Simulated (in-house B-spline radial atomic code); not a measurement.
# Md⁹⁸⁺: excited configurations

Wanted: excitation energies of Md⁹⁸⁺ as differences of total energies (ΔSCF).

The numbers are computed with in-house B-spline radial atomic code version 1 (Dirac-Hartree-Fock, average of configuration, Fermi nucleus, basis-set limit), except any that are marked as measured or tabulated.

**1. What is computed**

| Quantity | Value |
| --- | --- |
| element | mendelevium (Z = 101) |
| charge | +98 |
| electrons | 3 |
| configuration | [He] 2s1 |
| Hamiltonian | Dirac-Coulomb |
| nucleus | Fermi, rms radius 5.892 fm |

Outer shells as boxes (Hund's rule):

[He] 2s1
```
[He] core
2s [↑ ]
```

The boxes draw the filling by Hund's rule, which heavy ions in jj coupling don't follow; these runs average over all states of the configuration.

Settings, as recorded:

```ini
Z = 101
electrons = 3.0
configuration = [He] 2s1
hamiltonian = dirac
method = hf
spin_polarised = False
nucleus = fermi
rms_radius = 5.892056891708521
mass_number = 258
atomic_mass = 258.098433634
speed_of_light = 137.035999084
```

This reference run was done before. Its total energy is -13585.447808 hartree, and its levels are (the highest eight at most):

```
orbital  occupation  energy (eV)  <r> (bohr)
  1s1/2           2    -162157.8     0.01176
  2s1/2           1     -41656.1     0.04687
```

**2. Configuration [He] 2p1**

Settings: those of step 1 with these lines changed.

```diff
@@ -2,3 +2,3 @@
 electrons = 3.0
-configuration = [He] 2s1
+configuration = [He] 2p1
 hamiltonian = dirac
```

From the run's result record (rounded, not every field):

```text
{
  "status": "converged",
  "iterations": 6,
  "energy [hartree]": {"total": -13407.8865661, "kinetic": 19216.8257583, "nuclear": -32763.7616454, "coulomb": 222.889587528, "exact_exchange": -83.8402665461},
  "breit [hartree]": {"gaunt": 19.31991, "retardation": -0.4925777, "frequency_dependence": -0.2349153},
  "qed [hartree]": {"self_energy": 38.85865, "uehling": -11.86061, "wichmann_kroll": 0.6966476},
  "recoil [hartree]": 0.02591871,
  "total_with_corrections [hartree]": -13361.5735449,
  "orbitals [hartree, bohr; first row names the columns]": [
    ["name", "occ", "eps", "<r>"],
    ["1s1/2", 2.0, -5957.7818, 0.011757],
    ["2p1/2", 0.33333, -1518.8572, 0.037091],
    ["2p3/2", 0.66667, -1270.4818, 0.047645]
  ],
  "sum_r [bohr^k]": {"-1": 324.6472, "1": 0.06764134, "2": 0.002814923},
  "energy_minus_base [hartree]": 177.561241,
  "energy_minus_base_with_corrections [hartree]": 175.421561
}
```

It took 0.3 s on 1 thread, shared host.

energy_minus_base is the energy less that of the reference run.

**3. [He] 6s1**

Settings: those of step 2 with these lines changed.

```diff
@@ -2,3 +2,3 @@
 electrons = 3.0
-configuration = [He] 2p1
+configuration = [He] 6s1
 hamiltonian = dirac
```

Main fields:

```text
{
  "status": "converged",
  "iterations": 6,
  "energy [hartree]": {"total": -12204.7791564, "kinetic": 17702.6961213, "nuclear": -29995.8527241, "coulomb": 170.879187288, "exact_exchange": -82.5017407901},
  "breit [hartree]": {"gaunt": 16.8372, "retardation": -0.008678613, "frequency_dependence": 0.001535045},
  "qed [hartree]": {"self_energy": 38.4452, "uehling": -11.82151, "wichmann_kroll": 0.6928801},
  "recoil [hartree]": 0.02594087,
  "total_with_corrections [hartree]": -12160.6065997,
  "orbitals [hartree, bohr; first row names the columns]": [
    ["name", "occ", "eps", "<r>"],
    ["1s1/2", 2.0, -5983.1191, 0.01175],
    ["6s1/2", 1.0, -150.1635, 0.49252]
  ],
  "sum_r [bohr^k]": {"-1": 297.242, "1": 0.5160243, "2": 0.2724353},
  "energy_minus_base [hartree]": 1380.66865,
  "energy_minus_base_with_corrections [hartree]": 1376.38851
}
```

It took 0.1 s on 1 thread, shared host.

**4. [He] 5f1**

Settings: those of step 3 with these lines changed.

```diff
@@ -2,3 +2,3 @@
 electrons = 3.0
-configuration = [He] 6s1
+configuration = [He] 5f1
 hamiltonian = dirac
```

Main fields:

```text
{
  "status": "converged",
  "iterations": 6,
  "energy [hartree]": {"total": -12253.4850885, "kinetic": 17721.0003512, "nuclear": -30065.0272496, "coulomb": 172.930535927, "exact_exchange": -82.3887260189},
  "breit [hartree]": {"gaunt": 16.77577, "retardation": -1.63736e-05, "frequency_dependence": 2.431009e-05},
  "qed [hartree]": {"self_energy": 38.32523, "uehling": -11.78494, "wichmann_kroll": 0.6909075},
  "recoil [hartree]": 0.02604439,
  "total_with_corrections [hartree]": -12209.4520659,
  "orbitals [hartree, bohr; first row names the columns]": [
    ["name", "occ", "eps", "<r>"],
    ["1s1/2", 2.0, -5982.0369, 0.01175],
    ["5f5/2", 0.42857, -199.89263, 0.30934],
    ["5f7/2", 0.57143, -198.10204, 0.31307]
  ],
  "sum_r [bohr^k]": {"-1": 297.926, "1": 0.334969, "2": 0.1107224},
  "energy_minus_base [hartree]": 1331.96272,
  "energy_minus_base_with_corrections [hartree]": 1327.54304
}
```

It took 0.22 s on 1 thread, shared host.

**5. Run with [He] 4d1**

Settings: those of step 4 with these lines changed.

```diff
@@ -2,3 +2,3 @@
 electrons = 3.0
-configuration = [He] 5f1
+configuration = [He] 4d1
 hamiltonian = dirac
```

Main fields:

```text
{
  "status": "converged",
  "iterations": 6,
  "energy [hartree]": {"total": -12369.8923071, "kinetic": 17850.5520879, "nuclear": -30315.9387607, "coulomb": 177.889815815, "exact_exchange": -82.395450103},
  "breit [hartree]": {"gaunt": 16.78603, "retardation": -0.001988326, "frequency_dependence": 0.001918962},
  "qed [hartree]": {"self_energy": 38.33857, "uehling": -11.78491, "wichmann_kroll": 0.6909093},
  "recoil [hartree]": 0.02629181,
  "total_with_corrections [hartree]": -12325.8354898,
  "orbitals [hartree, bohr; first row names the columns]": [
    ["name", "occ", "eps", "<r>"],
    ["1s1/2", 2.0, -5979.5606, 0.01175],
    ["4d3/2", 0.4, -319.72659, 0.20027],
    ["4d5/2", 0.6, -312.31003, 0.2062]
  ],
  "sum_r [bohr^k]": {"-1": 300.4102, "1": 0.2273298, "2": 0.0481577},
  "energy_minus_base [hartree]": 1215.5555,
  "energy_minus_base_with_corrections [hartree]": 1211.15962
}
```

Wall time 0.2 s (1 thread, shared host).

**6. Run with [He] 3d1**

Settings: those of step 5 with these lines changed.

```diff
@@ -2,3 +2,3 @@
 electrons = 3.0
-configuration = [He] 4d1
+configuration = [He] 3d1
 hamiltonian = dirac
```

Main fields:

```text
{
  "status": "converged",
  "iterations": 6,
  "energy [hartree]": {"total": -12614.2231023, "kinetic": 18107.9032693, "nuclear": -30827.7440811, "coulomb": 188.01832497, "exact_exchange": -82.4006155155},
  "breit [hartree]": {"gaunt": 16.794, "retardation": -0.00345156, "frequency_dependence": 0.00335771},
  "qed [hartree]": {"self_energy": 38.35141, "uehling": -11.78489, "wichmann_kroll": 0.6909105},
  "recoil [hartree]": 0.02681112,
  "total_with_corrections [hartree]": -12570.1449518,
  "orbitals [hartree, bohr; first row names the columns]": [
    ["name", "occ", "eps", "<r>"],
    ["1s1/2", 2.0, -5974.499, 0.01175],
    ["3d3/2", 0.4, -570.03477, 0.098554],
    ["3d5/2", 0.6, -552.6559, 0.10338]
  ],
  "sum_r [bohr^k]": {"-1": 305.4776, "1": 0.1249478, "2": 0.01223714},
  "energy_minus_base [hartree]": 971.224705,
  "energy_minus_base_with_corrections [hartree]": 966.850154
}
```

Wall time 0.19 s (1 thread, shared host).

**7. All configurations in order**

| net move | configuration | energy above the reference (eV) | with Breit, QED, recoil (eV) | largest <r> (bohr) |
| --- | --- | --- | --- | --- |
| 2s → 2p | [He] 2p1 | 4831.69 | 4773.46 | 0.0476 |
| 2s → 3d | [He] 3d1 | 26428.4 | 26309.3 | 0.103 |
| 2s → 4d | [He] 4d1 | 33077.0 | 32957.3 | 0.206 |
| 2s → 5f | [He] 5f1 | 36244.6 | 36124.3 | 0.313 |
| 2s → 6s | [He] 6s1 | 37569.9 | 37453.4 | 0.493 |

Quantum defects of the promoted electron, δ = n − ζ/√(−2ε) with ζ = 99 and ε its orbital energy in hartree:

| promotion | δ |
| --- | --- |
| 2s → 3d | 0.041 |
| 2s → 4d | 0.057 |
| 2s → 5f | 0.036 |
| 2s → 6s | 0.287 |

**Reading.** The energies run from 4831.69 eV (2s → 2p) to 37569.9 eV (2s → 6s). Of those tabulated, the defect is largest for 6s (0.29) and least for 5f (0.04); at this charge much of the defect is relativistic. These are averages over configurations, without correlation, not spectroscopic levels.
